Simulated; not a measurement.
**SrSi2Au: what a guessed cell relaxes into**

Aim: relax a trial structure of SrSi2Au and see where it ends.

Program: an electronic-structure code. Level of theory: DFT PBE, scalar-relativistic, plane waves, PAW. These are calculated values, not measurements.

**1. Starting point**

The structure is hexagonal, space group P-6m2 (No. 187). Conventional cell: a = 4.318 Å, b = 4.318 Å, c = 5.539 Å, α = 90.00°, β = 90.00°, γ = 120.00°. Sr (site symmetry -6m2) has 5 Si at 2.49 to 2.77 Å and 3 Au at 2.49 Å as nearest neighbours. Si (site symmetry -6m2) is surrounded by 2 Sr at 2.77 Å. Si (site symmetry -6m2) is surrounded by 3 Au at 2.49 Å and 3 Sr at 2.49 Å. Au (site symmetry -6m2) has 3 Si at 2.49 Å and 3 Sr at 2.49 Å as nearest neighbours.

Structure file:

```cif
data_structure
_symmetry_space_group_name_H-M 'P-6m2'
_symmetry_Int_Tables_number 187
_cell_length_a 4.3182
_cell_length_b 4.3182
_cell_length_c 5.5388
_cell_angle_alpha 90.000
_cell_angle_beta 90.000
_cell_angle_gamma 120.000
_cell_volume 89.45
loop_
_atom_site_label
_atom_site_type_symbol
_atom_site_symmetry_multiplicity
_atom_site_Wyckoff_symbol
_atom_site_fract_x
_atom_site_fract_y
_atom_site_fract_z
_atom_site_occupancy
Sr1 Sr 1 b 0.00000 0.00000 0.50000 1
Si1 Si 1 a 0.00000 0.00000 0.00000 1
Si2 Si 1 f 0.66667 0.33333 0.50000 1
Au1 Au 1 d 0.33333 0.66667 0.50000 1
```

The cell is invented: random cell by space group and Wyckoff sites (P-6m2, No. 187). Lengths come from tabulated atomic sizes and are only a guess.

**2. Probe: one point on a coarse mesh**

input.yaml reads:

```yaml
crystal:
  lattice:
    - [4.318238, 0.0, 0.0]
    - [-2.159119, 3.7397038, 0.0]
    - [0.0, 0.0, 5.53878886]
  atoms:
    - { symbol: Sr, position: [0.0, 0.0, 0.5] }
    - { symbol: Si, position: [0.0, 0.0, 0.0] }
    - { symbol: Si, position: [0.66666667, 0.33333333, 0.5] }
    - { symbol: Au, position: [0.33333333, 0.66666667, 0.5] }
basis:
  ecutwfc: 420
kpoints:
  mp_grid: { grid: [6, 6, 4] }
hamiltonian:
  xc: pbe
scf:
  occupations: { method: gaussian, width: 0.1 }
  lower_state_search: "off"
output:
  forces: true
  stress: true
  eigenvalues: true
```

Command:

```
$ dft run input.yaml --threads 1 --pin off --max-ram 2560MiB --backend cpu --events-out ev --progress --plain --runs-dir out
```

What it wrote (excerpt; [...] marks lines left out):

```text
Warning: RAYON_NUM_THREADS=1 ignored (pool sized by the plan → 1); use --threads N
[...]
Pseudopotentials: kind: paw
Pseudopotential: Sr, paw, valence charge 10, recommended cutoff 420 eV (normal), Sr.paw
Pseudopotential: Si, paw, valence charge 4, recommended cutoff 420 eV (normal), Si.paw
Pseudopotential: Au, paw, valence charge 19, recommended cutoff 420 eV (normal), Au.paw
Functional definition: PBE
[...]
Crystal: 4 atoms, lattice volume = 89.446 Å³
Basis set: ecut = 420 eV, 1765 PW (Γ), exchange–correlation on 60×60×80 points (8 copies of the dense FFT grid, shifted against one another)
Bands: 23, of which v1, the nominal top of the filled ones, is band 19 counted from 1 (18 counted from 0)
Symmetry: 12 space group operations
Space group: P-6m2 (ITA 187), of the structure as read, at distance tolerance 4.5e-5 Å
k-points: 21 of 144 (time reversal used)
[...]
SCF iter   1: F=—  HF=-17956.839623 eV  |F-HF|=—  |Δ(HF+E_count)|=         —  Δρ=1.31e-2  dr2=5.72e-1  ethr=1.77e-3  ⟨swp⟩=7.0  Hψ=2801  notcnv=0
[...]
SCF iter   8: F=-17956.768904 eV  HF=-17956.768904 eV  |F-HF|=3.63e-9  |Δ(HF+E_count)|=   5.39e-8  Δρ=2.38e-6  dr2=7.00e-9  ethr=2.70e-10  ⟨swp⟩=6.7  Hψ=2118  notcnv=0
[...]
SCF converged after 8 iterations
Free energy (F): -17956.768904 eV
[...]
E sigma→0 (E₀):  -17956.755542 eV
Entropy (-TS):   -0.026724 eV (-6.681 meV/atom)
Fermi energy:    9.631851 eV
[...]
--- Forces (eV/Å), atoms counted from 1 ---
  atom   1  Sr     0.00000000     0.00000000    -0.00000000
  atom   2  Si     0.00000000     0.00000000     0.00000000
  atom   3  Si     0.00000000     0.00000000     0.00000000
  atom   4  Au     0.00000000    -0.00000000    -0.00000000
[...]
--- Stress (GPa, compression-positive) ---
       50.276940       0.000000      -0.000000
        0.000000      50.276940       0.000000
       -0.000000       0.000000       7.994464
  P = ⅓ Tr σ = 36.1828 GPa (361.828 kbar)
--- Band table (eV; the first three rows and the last of 21) ---
  k-point 0: bands = ["-96.9813", "-48.6006", "-48.6006", "-48.2157", "-24.4281", "-7.5174", "-7.5174", "-6.6502", "-0.1087", "2.2017", "3.9442", "3.9442", "4.3604", "4.3604", "5.5243", "7.7218", "8.4008", "8.4008", "11.0171", "11.0171", "11.2908", "12.1977", "13.1251"]
[...]
```

Run time: 4.4 s. Hardware: 1 thread of Arm Neoverse V1, shared host; peak memory 0.32 GiB.

From the probe: pressure 36.2 GPa, largest force 0.00 eV/Å, gap on this mesh none (metal). A cheap, loose relaxation comes first.

**3. A loose first relaxation**

Edit input.yaml of step 2 so:

```diff
@@ -23 +23,6 @@
   eigenvalues: true
+relax:
+  adjacent_minimum: "off"
+  f_tol: 0.04
+  max_steps: 70
+  cell: { stress_tol: 0.4 }
```

Command:

```
$ dft run input.yaml --threads 1 --pin off --max-ram 2560MiB --backend cpu --events-out ev --progress --plain --runs-dir out
```

What it wrote:

```text
Warning: RAYON_NUM_THREADS=1 ignored (pool sized by the plan → 1); use --threads N
Engine: dft, aarch64-unknown-linux-gnu
[... 5 set-up lines as earlier in the session ...]
  parameter kappa = 0.804
  parameter beta = 0.06672455060314922
  exchange = pbe_x(kappa = kappa, mu = beta*pi^2/3)
  correlation = pbe_c(beta = beta)
Crystal: 4 atoms, lattice volume = 89.446 Å³
Basis set: ecut = 420 eV, 1765 PW (Γ), exchange–correlation on 60×60×80 points (8 copies of the dense FFT grid, shifted against one another)
Bands: 23, of which v1, the nominal top of the filled ones, is band 19 counted from 1 (18 counted from 0)
[... 2 set-up lines as earlier in the session ...]
k-points: 21 of 144 (time reversal used)
Non-local potential: Sr, projectors of the file, l = 0: 3, l = 1: 2, l = 2: 2
Non-local potential: Si, projectors of the file, l = 0: 2, l = 1: 2, l = 2: 2
Non-local potential: Au, projectors of the file, l = 0: 3, l = 1: 2, l = 2: 2, l = 3: 1
PAW form: soft (Blöchl's): semilocal exchange-correlation on the pseudo side does not see the compensation charge
PAW one-centre angular grid: Sr, 110 points (default); XC on 64 Gauss nodes
PAW one-centre angular grid: Si, 110 points (default); XC on 64 Gauss nodes
PAW one-centre angular grid: Au, 590 points (default); XC on 64 Gauss nodes
Initial density: superposition of atomic densities (neutral atoms: chi_scale 0, normalization atom), corrected by the library's trained network
Initial wavefunctions: pseudopotential atomic-orbital guess
Functional: x = pbe(κ = 0.804, μ = 0.2195149727645171), c = pbe(β = 0.06672455060314922)
SCF iter   1: F=—  HF=-17956.839623 eV  |F-HF|=—  |Δ(HF+E_count)|=         —  Δρ=1.31e-2  dr2=5.72e-1  ethr=1.77e-3  ⟨swp⟩=7.0  Hψ=2801  notcnv=0
preconditioner: auto → Kerker (q_TF=auto, 2.355 Å⁻¹)  [metal: Δε(μ)=0.073 eV  Ē_g=9.216 eV  σ=0.100 eV  W_gap=0.39  n_scr=22 (ndim 8)  ℏωp=20.4 eV  f_vac=0.003  D(μ)=3.18/eV (n_scr^D=22)]
SCF iter   2: F=—  HF=-17956.770946 eV  |F-HF|=—  |Δ(HF+E_count)|=   6.87e-2  Δρ=3.43e-3  dr2=1.50e-2  ethr=1.55e-3  ⟨swp⟩=1.3  Hψ=659  notcnv=0
SCF iter   3: F=—  HF=-17956.769024 eV  |F-HF|=—  |Δ(HF+E_count)|=   1.92e-3  Δρ=1.47e-3  dr2=1.79e-3  ethr=4.05e-5  ⟨swp⟩=1.9  Hψ=519  notcnv=0  defer=3
SCF iter   4: F=—  HF=-17956.768887 eV  |F-HF|=—  |Δ(HF+E_count)|=   1.37e-4  Δρ=3.38e-4  dr2=1.21e-4  ethr=4.85e-6  ⟨swp⟩=2.1  Hψ=716  notcnv=0  defer=3
SCF iter   5: F=—  HF=-17956.768903 eV  |F-HF|=—  |Δ(HF+E_count)|=   1.61e-5  Δρ=8.09e-5  dr2=9.77e-6  ethr=3.28e-7  ⟨swp⟩=2.1  Hψ=744  notcnv=0  defer=3
SCF iter   6: F=—  HF=-17956.768904 eV  |F-HF|=—  |Δ(HF+E_count)|=   7.46e-7  Δρ=2.49e-5  dr2=1.32e-6  ethr=2.64e-8  ⟨swp⟩=2.0  Hψ=676  notcnv=0  defer=3
SCF iter   7: F=—  HF=-17956.768904 eV  |F-HF|=—  |Δ(HF+E_count)|=   2.06e-7  Δρ=8.41e-6  dr2=1.75e-7  ethr=3.57e-9  ⟨swp⟩=2.0  Hψ=632  notcnv=0  defer=3
SCF iter   8: F=-17956.768904 eV  HF=-17956.768904 eV  |F-HF|=3.61e-9  |Δ(HF+E_count)|=   5.38e-8  Δρ=2.38e-6  dr2=7.03e-9  ethr=2.70e-10  ⟨swp⟩=6.7  Hψ=2110  notcnv=0
SCF 1 converged in 8 iterations: F = -17956.768904 eV  dr2 = 7.03e-9
relax step   1: F+E_penalty+E_count = -17956.76890402 eV  Δ(F+E_penalty+E_count) = +0.000e0 eV  max|allowed force component| = 9.946e-17 eV/Å  Δτ_max = 0.0000 Å  P = +36.183 GPa  Ω = 89.446 Å³  (8 SCF iters, dr2 threshold 1.00e-7 eV, accepted)
Crystal: 4 atoms, lattice volume = 99.333 Å³
Basis set: ecut = 420 eV, 1897 PW (Γ), exchange–correlation on 60×60×80 points (8 copies of the dense FFT grid, shifted against one another)
Initial density: handed on by an earlier stage of this run
Initial wavefunctions: those handed on with the density
iter 1 solved again at ethr=8.93e-4 eV; its pass at ethr=3.10e-3 eV (dr2=3.30e-1 eV) is discarded
SCF iter   1: F=—  HF=-17959.035210 eV  |F-HF|=—  |Δ(HF+E_count)|=         —  Δρ=1.27e-2  dr2=3.37e-1  ethr=8.93e-4  ⟨swp⟩=1.0  Hψ=3034  notcnv=0
preconditioner: auto → LDOS  [metal: Δε(μ)=0.029 eV  Ē_g=8.895 eV  σ=0.100 eV  W_gap=0.16  n_scr=22 (ndim 8)  ℏωp=19.4 eV  f_vac=0.016  D(μ)=6.86/eV (n_scr^D=72)  β→1.0]
SCF iter   2: F=—  HF=-17958.946088 eV  |F-HF|=—  |Δ(HF+E_count)|=   8.91e-2  Δρ=5.19e-3  dr2=2.92e-2  ethr=8.93e-4  ⟨swp⟩=2.0  Hψ=756  notcnv=0
SCF iter   3: F=—  HF=-17958.946618 eV  |F-HF|=—  |Δ(HF+E_count)|=   5.30e-4  Δρ=2.54e-3  dr2=1.01e-2  ethr=7.90e-5  ⟨swp⟩=2.8  Hψ=1069  notcnv=0
SCF iter   4: F=—  HF=-17958.944834 eV  |F-HF|=—  |Δ(HF+E_count)|=   1.78e-3  Δρ=9.51e-4  dr2=1.43e-3  ethr=2.73e-5  ⟨swp⟩=2.5  Hψ=819  notcnv=0
SCF iter   5: F=—  HF=-17958.944673 eV  |F-HF|=—  |Δ(HF+E_count)|=   1.61e-4  Δρ=5.00e-4  dr2=3.62e-4  ethr=3.86e-6  ⟨swp⟩=2.9  Hψ=881  notcnv=0
SCF iter   6: F=—  HF=-17958.944703 eV  |F-HF|=—  |Δ(HF+E_count)|=   2.95e-5  Δρ=1.90e-4  dr2=7.73e-5  ethr=9.79e-7  ⟨swp⟩=2.2  Hψ=681  notcnv=0
SCF iter   7: F=—  HF=-17958.944694 eV  |F-HF|=—  |Δ(HF+E_count)|=   8.91e-6  Δρ=4.63e-5  dr2=2.63e-6  ethr=2.09e-7  ⟨swp⟩=2.0  Hψ=676  notcnv=0
SCF iter   8: F=-17958.944695 eV  HF=-17958.944695 eV  |F-HF|=1.65e-8  |Δ(HF+E_count)|=   6.56e-7  Δρ=5.69e-6  dr2=2.17e-8  ethr=1.08e-9  ⟨swp⟩=8.1  Hψ=2462  notcnv=0
SCF 2 converged in 8 iterations: F = -17958.944695 eV  dr2 = 2.17e-8
relax step   2: F+E_penalty+E_count = -17958.94469458 eV  Δ(F+E_penalty+E_count) = -2.176e0 eV  max|allowed force component| = 2.220e-16 eV/Å  Δτ_max = 0.0000 Å  P = +20.678 GPa  Ω = 99.333 Å³  energy of the carried Pulay correction = -1.804e-3 eV  (8 SCF iters, dr2 threshold 4.00e-7 eV, accepted)
Crystal: 4 atoms, lattice volume = 110.802 Å³
Basis set: ecut = 420 eV, 2173 PW (Γ), exchange–correlation on 60×60×80 points (8 copies of the dense FFT grid, shifted against one another)
iter 1 solved again at ethr=1.05e-3 eV; its pass at ethr=3.10e-3 eV (dr2=3.90e-1 eV) is discarded
SCF iter   1: F=—  HF=-17960.306958 eV  |F-HF|=—  |Δ(HF+E_count)|=         —  Δρ=1.26e-2  dr2=3.99e-1  ethr=1.05e-3  ⟨swp⟩=1.0  Hψ=3033  notcnv=0
preconditioner: auto → LDOS  [metal: Δε(μ)=0.053 eV  Ē_g=8.466 eV  σ=0.100 eV  W_gap=0.29  n_scr=22 (ndim 8)  ℏωp=18.3 eV  f_vac=0.038  D(μ)=6.28/eV (n_scr^D=58)  β→1.0]
SCF iter   2: F=—  HF=-17960.202105 eV  |F-HF|=—  |Δ(HF+E_count)|=   1.05e-1  Δρ=5.72e-3  dr2=2.89e-2  ethr=1.05e-3  ⟨swp⟩=2.7  Hψ=782  notcnv=0
SCF iter   3: F=—  HF=-17960.203509 eV  |F-HF|=—  |Δ(HF+E_count)|=   1.40e-3  Δρ=3.03e-3  dr2=1.38e-2  ethr=7.81e-5  ⟨swp⟩=2.1  Hψ=1034  notcnv=0
SCF iter   4: F=—  HF=-17960.201145 eV  |F-HF|=—  |Δ(HF+E_count)|=   2.36e-3  Δρ=1.23e-3  dr2=3.13e-3  ethr=3.72e-5  ⟨swp⟩=2.6  Hψ=869  notcnv=0
SCF iter   5: F=—  HF=-17960.200858 eV  |F-HF|=—  |Δ(HF+E_count)|=   2.87e-4  Δρ=6.54e-4  dr2=6.17e-4  ethr=8.46e-6  ⟨swp⟩=1.7  Hψ=627  notcnv=0
SCF iter   6: F=—  HF=-17960.200909 eV  |F-HF|=—  |Δ(HF+E_count)|=   5.10e-5  Δρ=1.76e-4  dr2=5.24e-5  ethr=1.67e-6  ⟨swp⟩=2.0  Hψ=720  notcnv=0
SCF iter   7: F=—  HF=-17960.200918 eV  |F-HF|=—  |Δ(HF+E_count)|=   8.45e-6  Δρ=4.17e-5  dr2=1.68e-6  ethr=1.42e-7  ⟨swp⟩=2.0  Hψ=704  notcnv=0
SCF iter   8: F=-17960.200920 eV  HF=-17960.200920 eV  |F-HF|=4.61e-8  |Δ(HF+E_count)|=   1.77e-6  Δρ=1.06e-5  dr2=9.14e-8  ethr=1.08e-9  ⟨swp⟩=7.6  Hψ=2444  notcnv=0
SCF 3 converged in 8 iterations: F = -17960.200920 eV  dr2 = 9.14e-8
relax step   3: F+E_penalty+E_count = -17960.20091977 eV  Δ(F+E_penalty+E_count) = -1.256e0 eV  max|allowed force component| = 3.738e-16 eV/Å  Δτ_max = 0.0000 Å  P = +10.378 GPa  Ω = 110.802 Å³  energy of the carried Pulay correction = -3.657e-3 eV  (8 SCF iters, dr2 threshold 4.00e-7 eV, accepted)
[... 13 lines left out ...]
relax step   4: F+E_penalty+E_count = -17960.80512279 eV  Δ(F+E_penalty+E_count) = -6.042e-1 eV  max|allowed force component| = 3.039e-16 eV/Å  Δτ_max = 0.0000 Å  P = +3.714 GPa  Ω = 123.958 Å³  energy of the carried Pulay correction = -5.527e-3 eV  (8 SCF iters, dr2 threshold 4.00e-7 eV, accepted)
[... 13 lines left out ...]
relax step   5: F+E_penalty+E_count = -17960.93233465 eV  Δ(F+E_penalty+E_count) = -1.272e-1 eV  max|allowed force component| = 6.008e-16 eV/Å  Δτ_max = 0.0000 Å  P = +0.852 GPa  Ω = 132.844 Å³  energy of the carried Pulay correction = -6.658e-3 eV  (8 SCF iters, dr2 threshold 4.00e-7 eV, accepted)
[... 12 lines left out ...]
relax step   6: F+E_penalty+E_count = -17960.93979243 eV  Δ(F+E_penalty+E_count) = -7.458e-3 eV  max|allowed force component| = 1.793e-16 eV/Å  Δτ_max = 0.0000 Å  P = -0.132 GPa  Ω = 136.280 Å³  energy of the carried Pulay correction = -7.075e-3 eV  (7 SCF iters, dr2 threshold 4.00e-7 eV, accepted)
[... 13 lines left out ...]
relax step   7: F+E_penalty+E_count = -17961.01588483 eV  Δ(F+E_penalty+E_count) = -7.609e-2 eV  max|allowed force component| = 1.793e-16 eV/Å  Δτ_max = 0.0000 Å  P = +0.776 GPa  Ω = 136.280 Å³  stress off target by 9.29e-1 GPa  SCF on the basis re-selected at this cell (its energy is not comparable with the rows above)  (8 SCF iters)
[... 13 lines left out ...]
relax step   8: F+E_penalty+E_count = -17961.02442682 eV  Δ(F+E_penalty+E_count) = -8.542e-3 eV  max|allowed force component| = 1.602e-16 eV/Å  Δτ_max = 0.0000 Å  P = +0.203 GPa  Ω = 139.162 Å³  energy of the carried Pulay correction = -2.532e-4 eV  (7 SCF iters, dr2 threshold 4.00e-7 eV, accepted)
iter 1 solved again at ethr=7.74e-7 eV; its pass at ethr=3.10e-3 eV (dr2=2.86e-4 eV) is discarded
SCF iter   1: F=—  HF=-17961.024008 eV  |F-HF|=—  |Δ(HF+E_count)|=         —  Δρ=1.02e-4  dr2=7.08e-7  ethr=7.74e-7  ⟨swp⟩=3.3  Hψ=4063  notcnv=0
eigensolver tolerance schedule: the retry pair's looser diagonalisation over-reported the residual by 403.30 of it (diagonalisation noise at 0.11 of the residual, at the tolerance the schedule requests for it); recorded, not acted on — ethr = c·dr2/N_el stays at c = 1.0e-1
preconditioner: auto → LDOS  [metal: Δε(μ)=0.052 eV  Ē_g=7.760 eV  σ=0.100 eV  W_gap=0.28  n_scr=22 (ndim 8)  ℏωp=16.4 eV  f_vac=0.078  D(μ)=5.83/eV (n_scr^D=52)  β→1.0]
SCF iter   2: F=—  HF=-17961.024668 eV  |F-HF|=—  |Δ(HF+E_count)|=   6.60e-4  Δρ=6.12e-6  dr2=1.61e-7  ethr=1.91e-9  ⟨swp⟩=2.9  Hψ=972  notcnv=0
SCF iter   3: F=—  HF=-17961.024668 eV  |F-HF|=—  |Δ(HF+E_count)|=   1.75e-8  Δρ=2.82e-6  dr2=1.19e-8  ethr=4.36e-10  ⟨swp⟩=2.1  Hψ=674  notcnv=0
SCF iter   4: F=—  HF=-17961.024668 eV  |F-HF|=—  |Δ(HF+E_count)|=   1.78e-8  Δρ=1.38e-6  dr2=7.72e-9  ethr=6.92e-12  ⟨swp⟩=7.2  Hψ=2356  notcnv=0
SCF iter   5: F=-17961.024668 eV  HF=-17961.024668 eV  |F-HF|=8.00e-11  |Δ(HF+E_count)|=  8.48e-10  Δρ=6.86e-7  dr2=9.01e-10  ethr=6.92e-12  ⟨swp⟩=3.4  Hψ=1885  notcnv=0
SCF 9 converged in 5 iterations: F = -17961.024668 eV  dr2 = 9.01e-10
relax step   9: F+E_penalty+E_count = -17961.02466836 eV  Δ(F+E_penalty+E_count) = -2.415e-4 eV  max|allowed force component| = 1.648e-16 eV/Å  Δτ_max = 0.0000 Å  P = +0.201 GPa  Ω = 139.162 Å³  stress off target by 2.21e-1 GPa  SCF on the basis re-selected at this cell (its energy is not comparable with the rows above)  (5 SCF iters)
basis re-selected at this cell: Δ(F+E_penalty+E_count) = -2.415e-4 eV, ΔP = -0.002 GPa vs the last step (what re-selecting the basis moved, of the pressure what is left beyond the Pulay correction that the steps carried, after the strain that the cell walked since its last selection, with what the two solves' SCF thresholds leave and, on support functions, any second-order correction that the steps lacked; it is no measure of the basis error at this ecutwfc). This SCF's stress stands 2.21e-1 GPa from its target on what of the cell is left free (relax.cell.stress_tol is 4.00e-1 GPa) and its largest allowed force component is 1.65e-16 eV/Å (relax.f_tol is 4.00e-2 eV/Å): within both
SCF converged after 5 iterations
Free energy (F): -17961.024668 eV
Harris-Foulkes:  -17961.024668 eV  (|F-HF|=8.00e-11)
Internal energy: -17960.995531 eV  (E = F + TS)
E sigma→0 (E₀):  -17961.010100 eV
Entropy (-TS):   -0.029137 eV (-7.284 meV/atom)
Fermi energy:    4.552784 eV
--- Per-component energies (eV) ---
  E_band       = -611.400372
  E_kinetic    = 923.647050
  E_local      = -5034.889866  (includes V_loc(G=0)·N_el)
  E_nonlocal   = 327.615864
  E_hartree    = 2050.902184
  E_xc         = -506.772311
  E_vxc        = -523.672770  (∫ρ·V_xc dr)
  E_paw        = -13424.982441  (= ΣΔE_a)
  E_vpaw       = -405.908176  (= ΣTr[D̂ρ^β])
  E_aug_tail   = 0.001443  (compensation charges beyond the density's cutoff)
  E_ewald      = -2296.517454
  E_smearing   = -0.029137  (= −TS)
  E_closure    = -0.000000  (closes the sum)
  Σ components = -17961.024668   (vs F -17961.024668, Δ=0.00e0)
--- Forces (eV/Å), atoms counted from 1 ---
  atom   1  Sr     0.00000000    -0.00000000    -0.00000000
  atom   2  Si    -0.00000000    -0.00000000    -0.00000000
  atom   3  Si     0.00000000    -0.00000000    -0.00000000
  atom   4  Au     0.00000000     0.00000000     0.00000000
  max |Σ_I F_I| component: 1.41e-16 eV/Å
--- Stress (GPa, compression-positive) ---
        0.220570       0.000000      -0.000000
        0.000000       0.220570      -0.000000
       -0.000000      -0.000000       0.162233
  P = ⅓ Tr σ = 0.2011 GPa (2.011 kbar)
--- Band table (eV; the first three rows and the last of 21) ---
  k-point 0: bands = ["-100.1783", "-51.6738", "-51.6738", "-51.5063", "-29.4209", "-11.6610", "-11.6610", "-11.6007", "-3.1232", "-1.9135", "0.8518", "0.8518", "1.3830", "1.3830", "1.6867", "3.6180", "4.2166", "4.2166", "4.3108", "5.3097", "5.3097", "6.3362", "8.5324"]
  k-point 1: bands = ["-100.1783", "-51.6738", "-51.6738", "-51.5063", "-29.4208", "-11.6608", "-11.6608", "-11.6100", "-3.0104", "-1.9147", "0.8541", "0.8541", "1.3750", "1.3750", "1.6433", "3.5541", "4.2331", "4.2331", "4.3759", "5.1849", "5.1849", "5.4996", "8.9588"]
  k-point 2: bands = ["-100.1783", "-51.6738", "-51.6738", "-51.5063", "-29.4208", "-11.6606", "-11.6606", "-11.6193", "-2.8879", "-1.9203", "0.8564", "0.8564", "1.3670", "1.3670", "1.5821", "3.5714", "4.2503", "4.2503", "4.5932", "4.6553", "5.0750", "5.0750", "9.4537"]
  k-point 20: bands = ["-100.1783", "-51.6739", "-51.6738", "-51.5063", "-29.4181", "-11.7031", "-11.6968", "-11.6158", "-2.1085", "-1.7076", "0.9327", "1.0272", "1.1142", "1.4322", "1.5409", "2.0844", "2.7125", "3.7662", "3.8934", "4.3381", "6.3100", "6.4106", "8.7074"]
--- Relaxed structure (7 steps of the walk, 7 accepted, 2 SCFs on fresh bases) ---
  F+E_penalty+E_count = -17961.02466836 eV   max|allowed force component| = 1.648e-16 eV/Å   (the final SCF, on the basis selected at the relaxed cell)
  cell:  # Å, volume = 139.1622 Å³
    - [5.161025459328124, 2.1122805069481145e-33, -2.2721323526522625e-17]
    - [-2.580512729664062, 4.469579157356407, 1.1360661763261314e-17]
    - [-2.914351033009843e-17, 1.5901734806776053e-33, 6.032795772168233]
  atoms:
    - { symbol: Sr, position: [-7.703719777548943e-34, 1.598094841793091e-33, 0.4999999999999999] }
    - { symbol: Si, position: [-1.1147286264048225e-33, -2.3158695642902903e-33, -9.200007029198366e-35] }
    - { symbol: Si, position: [0.6666666666666666, 0.3333333333333333, 0.4999999999999999] }
    - { symbol: Au, position: [0.3333333333333333, 0.6666666666666666, 0.4999999999999999] }
```

Run time: 58 s. Hardware: 1 thread of Arm Neoverse V1, shared host; peak memory 0.38 GiB.

Step by step:

```csv
step,E - E(step 1) (eV/cell),largest force component (eV/Å),pressure (GPa),volume (Å³)
1,0.0000,0.0000,36.18,89.45
2,-2.1758,0.0000,20.68,99.33
3,-3.4320,0.0000,10.38,110.80
4,-4.0362,0.0000,3.71,123.96
5,-4.1634,0.0000,0.85,132.84
6,-4.1709,0.0000,-0.13,136.28
7,-4.2470,0.0000,0.78,136.28
8,-4.2555,0.0000,0.20,139.16
9,-4.2558,0.0000,0.20,139.16
```

Step 1 is the start. Steps 7, 9 each repeat the geometry before them on a plane-wave basis chosen anew, so the energy can jump there without any move.

|  | before | after | change |
| --- | --- | --- | --- |
| a (Å) | 4.318 | 5.161 | +19.5 % |
| b (Å) | 4.318 | 5.161 | +19.5 % |
| c (Å) | 5.539 | 6.033 | +8.9 % |
| volume (Å³/atom) | 22.36 | 34.79 | +55.6 % |
| shortest distance (Å) | 2.493 | 2.980 | +19.5 % |
| space group (0.01 Å) | P-6m2 | P-6m2 | same |

The run keeps the 12 symmetry operations of the start, so it could not have lowered the symmetry.

[end of part 1 of 2]
